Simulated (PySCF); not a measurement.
# CH₅Ge₂NO: core binding energies at several levels of theory, part 2 of 2

PySCF 2.14.0. Atoms count from 0. The steps go on from the part before.

## Step 8: Core holes by ΔSCF: SCAN, X2C

Job settings and geometry (Å):

```
{"job": {"kind": "xps", "basis": "pcX-1"}, "charge": 0, "multiplicity": 1}
N      1.655229     2.346018    -0.253589
C      1.540433     1.197072    -0.361897
Ge     1.281612    -0.717521    -0.517287
O     -0.400154    -1.046128    -0.133539
Ge    -1.695269    -0.013747     0.547585
H      1.564821    -1.109612    -1.969073
H      2.206833    -1.383805     0.505749
H     -1.936585     1.168433    -0.406082
H     -1.253098     0.477126     1.937926
H     -2.915712    -0.939188     0.635280
```

With the program's defaults for keys left out, this is: delta-SCF UKS SCAN, pcX-1 on the ionised atom, pcseg-1 elsewhere, spin-free X2C.

Log:

```text
ground state, core basis on atom 0 (N), 131 functions
  cycle   1  E = -4358.85529082  |g| = 7.99e-01
  cycle   2  E = -4358.04314927  |g| = 2.08e+00
  cycle   3  E = -4358.97793548  |g| = 1.96e-01
  cycle   4  E = -4358.98601883  |g| = 1.06e-01
  cycle   5  E = -4358.98672502  |g| = 9.19e-02
  cycle   6  E = -4358.98864592  |g| = 5.01e-03
  cycle   7  E = -4358.98865247  |g| = 1.79e-03
  cycle   8  E = -4358.98865595  |g| = 3.44e-04
  E(ground) = -4359.25676457 Eh
hole in N 1s of atom 0
  cycle   1  E = -4343.39385189  |g| = 1.84e+00
  cycle   2  E = -4338.46040530  |g| = 2.91e+00
  cycle   3  E = -4343.01029930  |g| = 1.41e+00
  cycle   4  E = -4343.87018438  |g| = 7.18e-01
  cycle   5  E = -4344.04718586  |g| = 3.26e-01
  cycle   6  E = -4344.08319549  |g| = 1.21e-01
  cycle   7  E = -4344.09002990  |g| = 4.24e-02
  cycle   8  E = -4344.09099751  |g| = 1.03e-02
  cycle   9  E = -4344.09115819  |g| = 6.72e-03
  cycle  10  E = -4344.09123715  |g| = 3.26e-03
  cycle  11  E = -4344.09126074  |g| = 1.42e-03
  cycle  12  E = -4344.09125877  |g| = 4.84e-04
  E(ion) = -4344.35991423 Eh   <S^2> = 0.8211   hole on atom = 1.000   binding energy = 405.364 eV
ground state, core basis on atom 1 (C), 131 functions
  cycle   1  E = -4358.98389387  |g| = 7.78e-02
  cycle   2  E = -4358.97225114  |g| = 2.38e-01
  cycle   3  E = -4358.98513597  |g| = 1.12e-02
  cycle   4  E = -4358.98517603  |g| = 4.30e-03
  cycle   5  E = -4358.98517620  |g| = 2.20e-03
  cycle   6  E = -4358.98516969  |g| = 4.27e-04
  E(ground) = -4359.25665105 Eh
hole in C 1s of atom 1
  cycle   1  E = -4347.70964347  |g| = 1.50e+00
  cycle   2  E = -4342.02202310  |g| = 2.76e+00
  cycle   3  E = -4343.70674979  |g| = 1.95e+00
  cycle   4  E = -4347.92661661  |g| = 8.74e-01
  cycle   5  E = -4348.14599348  |g| = 5.03e-01
  cycle   6  E = -4347.08581873  |g| = 1.04e+00
  cycle   7  E = -4348.23969821  |g| = 2.05e-01
  cycle   8  E = -4348.25858010  |g| = 3.48e-02
  cycle   9  E = -4348.25934933  |g| = 1.94e-02
  cycle  10  E = -4348.25970097  |g| = 7.89e-03
  cycle  11  E = -4348.25978895  |g| = 3.59e-03
  cycle  12  E = -4348.25981505  |g| = 2.72e-03
  cycle  13  E = -4348.25983824  |g| = 1.11e-03
  cycle  14  E = -4348.25984064  |g| = 3.16e-04
  E(ion) = -4348.53019071 Eh   <S^2> = 0.8254   hole on atom = 1.000   binding energy = 291.882 eV
ground state, core basis on atom 3 (O), 131 functions
  cycle   1  E = -4358.99320405  |g| = 5.37e-02
  cycle   2  E = -4358.98921450  |g| = 1.40e-01
  cycle   3  E = -4358.99368797  |g| = 1.97e-02
  cycle   4  E = -4358.99377818  |g| = 7.14e-03
  cycle   5  E = -4358.99378535  |g| = 4.39e-03
  cycle   6  E = -4358.99379031  |g| = 2.42e-04
  E(ground) = -4359.25986007 Eh
hole in O 1s of atom 3
  cycle   1  E = -4338.38761206  |g| = 2.23e+00
  cycle   2  E = -4337.65659579  |g| = 2.31e+00
  cycle   3  E = -4339.05512119  |g| = 6.43e-01
  cycle   4  E = -4338.89196520  |g| = 8.05e-01
  cycle   5  E = -4339.22392188  |g| = 1.35e-01
  cycle   6  E = -4339.23212718  |g| = 3.20e-02
  cycle   7  E = -4339.23276478  |g| = 8.93e-03
  cycle   8  E = -4339.23280937  |g| = 1.88e-03
  cycle   9  E = -4339.23281024  |g| = 5.53e-04
  cycle  10  E = -4339.23281088  |g| = 1.58e-04
  E(ion) = -4339.50077816 Eh   <S^2> = 0.7632   hole on atom = 1.000   binding energy = 537.672 eV
```

Run time: 14 s. Hardware: 1 thread of Intel Xeon Platinum 8488C, shared host; peak memory 0.4 GiB.

The holes in one table. −ε is the ground-state orbital energy:

```csv
hole,stands for,environment,ΔSCF (eV),−ε (eV),⟨S²⟩
N1s on N0,N0,nitrile nitrogen,405.36,386.1,0.821
C1s on C1,C1,nitrile carbon,291.88,274.4,0.825
O1s on O3,O3,oxygen bonded to 2 Ge,537.67,516.7,0.763
```

## Step 9: X-ray photoelectron lines: SCAN, X2C

Settings changed since step 8:

```diff
@@ -1,2 +1,2 @@
-{"job": {"kind": "xps", "basis": "pcX-1"}, "charge": 0, "multiplicity": 1}
+{"job": {"kind": "xps", "basis": "def2-TZVP"}, "charge": 0, "multiplicity": 1}
 N      1.655229     2.346018    -0.253589
```

Level: delta-SCF UKS SCAN, def2-TZVP on the ionised atom, pcseg-1 elsewhere, spin-free X2C.

Log:

```text
ground state, core basis on atom 0 (N), 138 functions
  cycle   1  E = -4358.88214284  |g| = 8.08e-01
  cycle   2  E = -4358.05703746  |g| = 2.09e+00
  cycle   3  E = -4359.00682492  |g| = 2.07e-01
  cycle   4  E = -4359.01564115  |g| = 1.14e-01
  cycle   5  E = -4359.01660731  |g| = 9.39e-02
  cycle   6  E = -4359.01863823  |g| = 5.58e-03
  cycle   7  E = -4359.01864575  |g| = 1.77e-03
  cycle   8  E = -4359.01864766  |g| = 3.89e-04
  E(ground) = -4359.28742799 Eh
hole in N 1s of atom 0
  cycle   1  E = -4343.41896671  |g| = 1.78e+00
  cycle   2  E = -4338.48088729  |g| = 2.74e+00
  cycle   3  E = -4342.95926998  |g| = 1.44e+00
  cycle   4  E = -4343.88847957  |g| = 6.81e-01
  cycle   5  E = -4344.05063151  |g| = 3.51e-01
  cycle   6  E = -4344.09229119  |g| = 1.33e-01
  cycle   7  E = -4344.10096720  |g| = 4.71e-02
  cycle   8  E = -4344.10214769  |g| = 1.08e-02
  cycle   9  E = -4344.10234144  |g| = 6.95e-03
  cycle  10  E = -4344.10243735  |g| = 3.76e-03
  cycle  11  E = -4344.10247055  |g| = 1.43e-03
  cycle  12  E = -4344.10247018  |g| = 6.35e-04
  cycle  13  E = -4344.10247126  |g| = 1.26e-04
  E(ion) = -4344.37131807 Eh   <S^2> = 0.8213   hole on atom = 1.000   binding energy = 405.888 eV
ground state, core basis on atom 1 (C), 138 functions
  cycle   1  E = -4359.01057325  |g| = 2.77e-02
  cycle   2  E = -4359.00932595  |g| = 7.89e-02
  cycle   3  E = -4359.01072362  |g| = 7.70e-03
  cycle   4  E = -4359.01074121  |g| = 1.14e-03
  cycle   5  E = -4359.01074306  |g| = 2.89e-04
  E(ground) = -4359.28279660 Eh
hole in C 1s of atom 1
  cycle   1  E = -4347.73380644  |g| = 1.46e+00
  cycle   2  E = -4342.12686455  |g| = 2.59e+00
  cycle   3  E = -4343.63671175  |g| = 1.98e+00
  cycle   4  E = -4347.95150716  |g| = 8.38e-01
  cycle   5  E = -4348.17658119  |g| = 4.70e-01
  cycle   6  E = -4348.20853148  |g| = 2.82e-01
  cycle   7  E = -4348.26908831  |g| = 3.24e-02
  cycle   8  E = -4348.26970236  |g| = 1.21e-02
  cycle   9  E = -4348.26988824  |g| = 6.07e-03
  cycle  10  E = -4348.26998068  |g| = 3.61e-03
  cycle  11  E = -4348.27003146  |g| = 1.83e-03
  cycle  12  E = -4348.27004190  |g| = 8.95e-04
  cycle  13  E = -4348.27004574  |g| = 2.54e-04
  E(ion) = -4348.54059967 Eh   <S^2> = 0.8182   hole on atom = 1.000   binding energy = 292.310 eV
ground state, core basis on atom 3 (O), 138 functions
  cycle   1  E = -4359.03665728  |g| = 7.42e-02
  cycle   2  E = -4359.03105051  |g| = 1.82e-01
  cycle   3  E = -4359.03760624  |g| = 1.96e-02
  cycle   4  E = -4359.03765838  |g| = 1.32e-02
  cycle   5  E = -4359.03769559  |g| = 1.43e-03
  cycle   6  E = -4359.03769799  |g| = 2.93e-04
  E(ground) = -4359.30307192 Eh
hole in O 1s of atom 3
  cycle   1  E = -4338.42747033  |g| = 2.15e+00
  cycle   2  E = -4337.75308043  |g| = 2.07e+00
  cycle   3  E = -4339.03281517  |g| = 7.13e-01
  cycle   4  E = -4338.95184617  |g| = 7.67e-01
  cycle   5  E = -4339.24360438  |g| = 1.58e-01
  cycle   6  E = -4339.25508756  |g| = 2.80e-02
  cycle   7  E = -4339.25556504  |g| = 8.66e-03
  cycle   8  E = -4339.25560601  |g| = 1.73e-03
  cycle   9  E = -4339.25561023  |g| = 5.71e-04
  cycle  10  E = -4339.25560933  |g| = 1.62e-04
  E(ion) = -4339.52214352 Eh   <S^2> = 0.7628   hole on atom = 1.000   binding energy = 538.266 eV
```

Run time: 17 s. Hardware: 1 thread of Intel Xeon Platinum 8488C, shared host; peak memory 0.43 GiB.

The holes in one table. −ε is the ground-state orbital energy:

```csv
hole,stands for,environment,ΔSCF (eV),−ε (eV),⟨S²⟩
N1s on N0,N0,nitrile nitrogen,405.89,386.3,0.821
C1s on C1,C1,nitrile carbon,292.31,274.5,0.818
O1s on O3,O3,oxygen bonded to 2 Ge,538.27,516.8,0.763
```

## Step 10: Core holes by ΔSCF: SCAN, non-relativistic

Settings changed since step 9:

```diff
@@ -1,2 +1,2 @@
-{"job": {"kind": "xps", "basis": "def2-TZVP"}, "charge": 0, "multiplicity": 1}
+{"job": {"kind": "xps", "x2c": false}, "charge": 0, "multiplicity": 1}
 N      1.655229     2.346018    -0.253589
```

Level: delta-SCF UKS SCAN, pcX-2 on the ionised atom, pcseg-1 elsewhere, non-relativistic.

Log:

```text
ground state, core basis on atom 0 (N), 152 functions
  cycle   1  E = -4324.32836873  |g| = 8.44e-01
  cycle   2  E = -4323.50536169  |g| = 2.11e+00
  cycle   3  E = -4324.45958839  |g| = 2.46e-01
  cycle   4  E = -4324.47186110  |g| = 1.27e-01
  cycle   5  E = -4324.47306449  |g| = 1.04e-01
  cycle   6  E = -4324.47550210  |g| = 6.54e-03
  cycle   7  E = -4324.47550643  |g| = 2.10e-03
  cycle   8  E = -4324.47551166  |g| = 4.71e-04
  E(ground) = -4324.74031933 Eh
hole in N 1s of atom 0
  cycle   1  E = -4308.88123109  |g| = 1.84e+00
  cycle   2  E = -4303.91868701  |g| = 2.93e+00
  cycle   3  E = -4308.54485115  |g| = 1.38e+00
  cycle   4  E = -4309.36074755  |g| = 7.31e-01
  cycle   5  E = -4309.54407833  |g| = 3.24e-01
  cycle   6  E = -4309.57960756  |g| = 1.15e-01
  cycle   7  E = -4309.58571326  |g| = 4.38e-02
  cycle   8  E = -4309.58673481  |g| = 1.12e-02
  cycle   9  E = -4309.58691648  |g| = 6.97e-03
  cycle  10  E = -4309.58699189  |g| = 3.46e-03
  cycle  11  E = -4309.58701479  |g| = 1.46e-03
  cycle  12  E = -4309.58701605  |g| = 5.91e-04
  cycle  13  E = -4309.58701333  |g| = 1.13e-04
  E(ion) = -4309.85198561 Eh   <S^2> = 0.8248   hole on atom = 1.000   binding energy = 405.132 eV
ground state, core basis on atom 1 (C), 152 functions
  cycle   1  E = -4324.46717606  |g| = 4.16e-02
  cycle   2  E = -4324.46673851  |g| = 4.82e-02
  cycle   3  E = -4324.46683967  |g| = 4.25e-02
  cycle   4  E = -4324.46724801  |g| = 4.12e-03
  cycle   5  E = -4324.46725676  |g| = 4.45e-04
  E(ground) = -4324.73532772 Eh
hole in C 1s of atom 1
  cycle   1  E = -4313.19311554  |g| = 1.50e+00
  cycle   2  E = -4307.52757714  |g| = 2.77e+00
  cycle   3  E = -4309.25356065  |g| = 1.93e+00
  cycle   4  E = -4313.39540784  |g| = 8.99e-01
  cycle   5  E = -4313.63167631  |g| = 4.99e-01
  cycle   6  E = -4312.67948706  |g| = 9.93e-01
  cycle   7  E = -4313.72635572  |g| = 2.09e-01
  cycle   8  E = -4313.74535675  |g| = 3.44e-02
  cycle   9  E = -4313.74612693  |g| = 1.77e-02
  cycle  10  E = -4313.74642870  |g| = 7.60e-03
  cycle  11  E = -4313.74652267  |g| = 3.71e-03
  cycle  12  E = -4313.74655665  |g| = 2.78e-03
  cycle  13  E = -4313.74657534  |g| = 1.12e-03
  cycle  14  E = -4313.74658223  |g| = 3.20e-04
  E(ion) = -4314.01336844 Eh   <S^2> = 0.8281   hole on atom = 1.000   binding energy = 291.759 eV
ground state, core basis on atom 3 (O), 152 functions
  cycle   1  E = -4324.49509121  |g| = 8.37e-02
  cycle   2  E = -4324.49036266  |g| = 1.71e-01
  cycle   3  E = -4324.49585860  |g| = 2.65e-02
  cycle   4  E = -4324.49580025  |g| = 3.05e-02
  cycle   5  E = -4324.49600825  |g| = 3.18e-03
  cycle   6  E = -4324.49601484  |g| = 3.66e-04
  E(ground) = -4324.75757269 Eh
hole in O 1s of atom 3
  cycle   1  E = -4303.90239237  |g| = 2.23e+00
  cycle   2  E = -4303.20404608  |g| = 2.33e+00
  cycle   3  E = -4304.59403520  |g| = 6.16e-01
  cycle   4  E = -4304.40930268  |g| = 8.10e-01
  cycle   5  E = -4304.74724657  |g| = 1.30e-01
  cycle   6  E = -4304.75479378  |g| = 3.29e-02
  cycle   7  E = -4304.75547228  |g| = 8.17e-03
  cycle   8  E = -4304.75550348  |g| = 2.04e-03
  cycle   9  E = -4304.75550418  |g| = 5.67e-04
  cycle  10  E = -4304.75550617  |g| = 1.59e-04
  E(ion) = -4305.01838681 Eh   <S^2> = 0.7636   hole on atom = 1.000   binding energy = 537.131 eV
```

Wall time 17 s (1 thread of Intel Xeon Platinum 8488C, shared host); peak memory 0.51 GiB.

Binding energies by hole, beside the orbital energy of the ground state; the difference holds orbital relaxation and, for a density functional, its self-interaction error:

```csv
hole,stands for,environment,ΔSCF (eV),−ε (eV),⟨S²⟩
N1s on N0,N0,nitrile nitrogen,405.13,386.2,0.825
C1s on C1,C1,nitrile carbon,291.76,274.4,0.828
O1s on O3,O3,oxygen bonded to 2 Ge,537.13,516.4,0.764
```

## Step 11: Outcome

This closing draws on all 2 parts.

```
                                          quantity                 value
                                       point group                    C1
              rotational constants (main isotopes)  3.13, 1.06, 0.81 GHz
                  N1s binding energies, SCAN/pcX-2          N0 405.32 eV
                  C1s binding energies, SCAN/pcX-2          C1 291.84 eV
                  O1s binding energies, SCAN/pcX-2          O3 537.49 eV
                 N1s binding energies, B3LYP/pcX-2          N0 405.40 eV
                 C1s binding energies, B3LYP/pcX-2          C1 291.99 eV
                 O1s binding energies, B3LYP/pcX-2          O3 537.23 eV
                  N1s binding energies, PBE0/pcX-2          N0 404.89 eV
                  C1s binding energies, PBE0/pcX-2          C1 291.44 eV
                  O1s binding energies, PBE0/pcX-2          O3 536.75 eV
                   N1s binding energies, PBE/pcX-2          N0 404.42 eV
                   C1s binding energies, PBE/pcX-2          C1 290.93 eV
                   O1s binding energies, PBE/pcX-2          O3 536.50 eV
                    O1s binding energies, HF/pcX-2          O3 536.71 eV
                  N1s binding energies, SCAN/pcX-1          N0 405.36 eV
                  C1s binding energies, SCAN/pcX-1          C1 291.88 eV
                  O1s binding energies, SCAN/pcX-1          O3 537.67 eV
              N1s binding energies, SCAN/def2-TZVP          N0 405.89 eV
              C1s binding energies, SCAN/def2-TZVP          C1 292.31 eV
              O1s binding energies, SCAN/def2-TZVP          O3 538.27 eV
N1s binding energies, SCAN/pcX-2, non-relativistic          N0 405.13 eV
C1s binding energies, SCAN/pcX-2, non-relativistic          C1 291.76 eV
O1s binding energies, SCAN/pcX-2, non-relativistic          O3 537.13 eV
```

**Reading.** The start of the PBE0/def2-SVP relaxation was shaken at random by about 0.01 Å, so part of the energy gained, and of the first lengths quoted, undoes that. Relaxing lowered the energy by 0.256 eV in 7 steps; the close pair that moved most is Ge2–O3, from 1.675 to 1.756 Å. No frequency check was run at this level, so the end point may be a saddle.
